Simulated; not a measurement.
# Si5F: what a guessed cell relaxes into

The task: take a trial cell of Si5F to zero force and stress.

Method: DFT PBE, scalar-relativistic, plane waves, PAW.

**1. Starting point**

It takes space group P6/mmm (No. 191, hexagonal). Conventional cell: a = 3.428 Å, b = 3.428 Å, c = 6.485 Å, α = 90.00°, β = 90.00°, γ = 120.00°. Si (site symmetry -6m2) has 3 Si at 1.98 Å and 3 F at 1.98 Å as nearest neighbours. Around Si (site symmetry 6mm) lie 1 Si at 1.08 Å. Around Si (site symmetry 6/mmm) lie 2 Si at 1.08 Å. F (site symmetry 6/mmm) has 8 Si at 1.98 to 2.16 Å as nearest neighbours.

Structure file:

```
Si F
1.0
     3.42793    0.00000    0.00000
    -1.71396    2.96867    0.00000
     0.00000    0.00000    6.48513
Si F
5 1
Cartesian
  0.0000 1.9791 0.0000
  1.7140 0.9896 0.0000
  0.0000 0.0000 4.3247
  0.0000 0.0000 2.1605
  0.0000 0.0000 3.2426
  0.0000 0.0000 0.0000
```

The cell is invented: random cell by space group and Wyckoff sites (P6/mmm, No. 191). The dimensions are guesses.

**2. The guess as it stands, on a coarse mesh**

input.yaml reads:

```yaml
crystal:
  lattice:
    - [3.42792709, 0.0, 0.0]
    - [-1.71396355, 2.96867195, 0.0]
    - [0.0, 0.0, 6.48512726]
  atoms:
    - { symbol: Si, position: [0.33333333, 0.66666667, 0.0] }
    - { symbol: Si, position: [0.66666667, 0.33333333, 0.0] }
    - { symbol: Si, position: [0.0, 0.0, 0.66685836] }
    - { symbol: Si, position: [0.0, 0.0, 0.33314164] }
    - { symbol: Si, position: [0.0, 0.0, 0.5] }
    - { symbol: F, position: [0.0, 0.0, 0.0] }
basis:
  ecutwfc: 420
kpoints:
  mp_grid: { grid: [6, 6, 4] }
hamiltonian:
  xc: pbe
scf:
  occupations: { method: gaussian, width: 0.1 }
  lower_state_search: "off"
output:
  forces: true
  stress: true
  eigenvalues: true
```

Started as:

```bash
$ dft run input.yaml --threads 1 --pin off --max-ram 2048MiB --backend cpu --events-out ev --progress --plain --runs-dir out
```

The program printed (excerpt; [...] marks lines left out):

```text
[...]
SCF converged after 11 iterations
Free energy (F): -3881.505038 eV
[...]
E sigma→0 (E₀):  -3881.501920 eV
Entropy (-TS):   -0.006235 eV (-1.039 meV/atom)
Fermi energy:    12.151440 eV
[...]
--- Forces (eV/Å), atoms counted from 1 ---
  atom   1  Si     0.00000000    -0.00000000     0.00000000
  atom   2  Si    -0.00000000     0.00000000     0.00000000
  atom   3  Si     0.00000000    -0.00000000   141.01633285
  atom   4  Si     0.00000000    -0.00000000  -141.01633285
  atom   5  Si     0.00000000    -0.00000000     0.00000000
  atom   6  F      0.00000000     0.00000000     0.00000000
[...]
--- Stress (GPa, compression-positive) ---
      107.534828       0.000000       0.000000
        0.000000     107.534828       0.000000
        0.000000       0.000000     770.374404
  P = ⅓ Tr σ = 328.4814 GPa (3284.814 kbar)
--- Band table (eV; the first three rows and the last of 21) ---
  k-point 0: bands = ["-17.2656", "-0.9672", "-0.5061", "0.5067", "0.5067", "1.7231", "5.1844", "8.2256", "8.2256", "9.6529", "9.6529", "10.6595", "11.2082", "12.7331", "12.7331", "16.5145", "16.5145", "16.6927", "18.4932", "18.8594"]
[...]
```

Wall time 4.3 s (1 thread of Arm Neoverse V2, shared host); peak memory 0.31 GiB.

Read-out: pressure 328.5 GPa, largest force 141.02 eV/Å, gap on this mesh none (metal). A guess like this is first relaxed loosely on the coarse mesh.

**3. Spin check on a coarse mesh**

input.yaml: that of step 2 with these lines changed.

```diff
@@ -11,3 +11,3 @@
     - { symbol: Si, position: [0.0, 0.0, 0.5] }
-    - { symbol: F, position: [0.0, 0.0, 0.0] }
+    - { symbol: F, position: [0.0, 0.0, 0.0], spin: 1.0 }
 basis:
@@ -25 +25,4 @@
   eigenvalues: true
+  populations: true
+magnetization:
+  spin_polarized: true
```

Started as:

```bash
$ dft run input.yaml --threads 1 --pin off --max-ram 2048MiB --backend cpu --events-out ev --progress --plain --runs-dir out
```

The program printed (excerpt; [...] marks lines left out):

```text
[...]
SCF converged after 15 iterations
Magnetization: 0.0000 μB (13.5000 up, 13.5000 down)
Absolute magnetization: 0.0000 μB (∫|ρ↑−ρ↓|, with the PAW one-centre terms)
Spin contamination: 0.0000 ħ² per cell (⟨S²⟩ above its minimum at these occupations)
[...]
--- Löwdin populations: 6 sites ---
  site symbol       q [e]    m [muB]
     0     Si      3.7961    -0.0000
     1     Si      3.7961    -0.0000
     2     Si      3.5919     0.0000
     3     Si      3.5919     0.0000
     4     Si      4.1562    -0.0000
     5      F      7.3805    -0.0000
  spilling = 0.025454 (of n_electrons = 27.000000)
```

It took 5.9 s on 1 thread of Arm Neoverse V2, shared host; peak memory 0.33 GiB.

Per atom:

```csv
atom,Löwdin electrons
Si1,3.80
Si2,3.80
Si3,3.59
Si4,3.59
Si5,4.16
F6,7.38
```

The Löwdin counts miss 0.69 of the 27 electrons, which the atomic orbitals do not span, so they are no charges.

The same cell is solved with trial moments on F. The largest site moment that stays is 0.00 μB and the cell's total 0.00 μB. The workflow keeps spin only above 0.25 μB on a site, so the next run goes without spin.

(Part 1 of 3 ends here.)
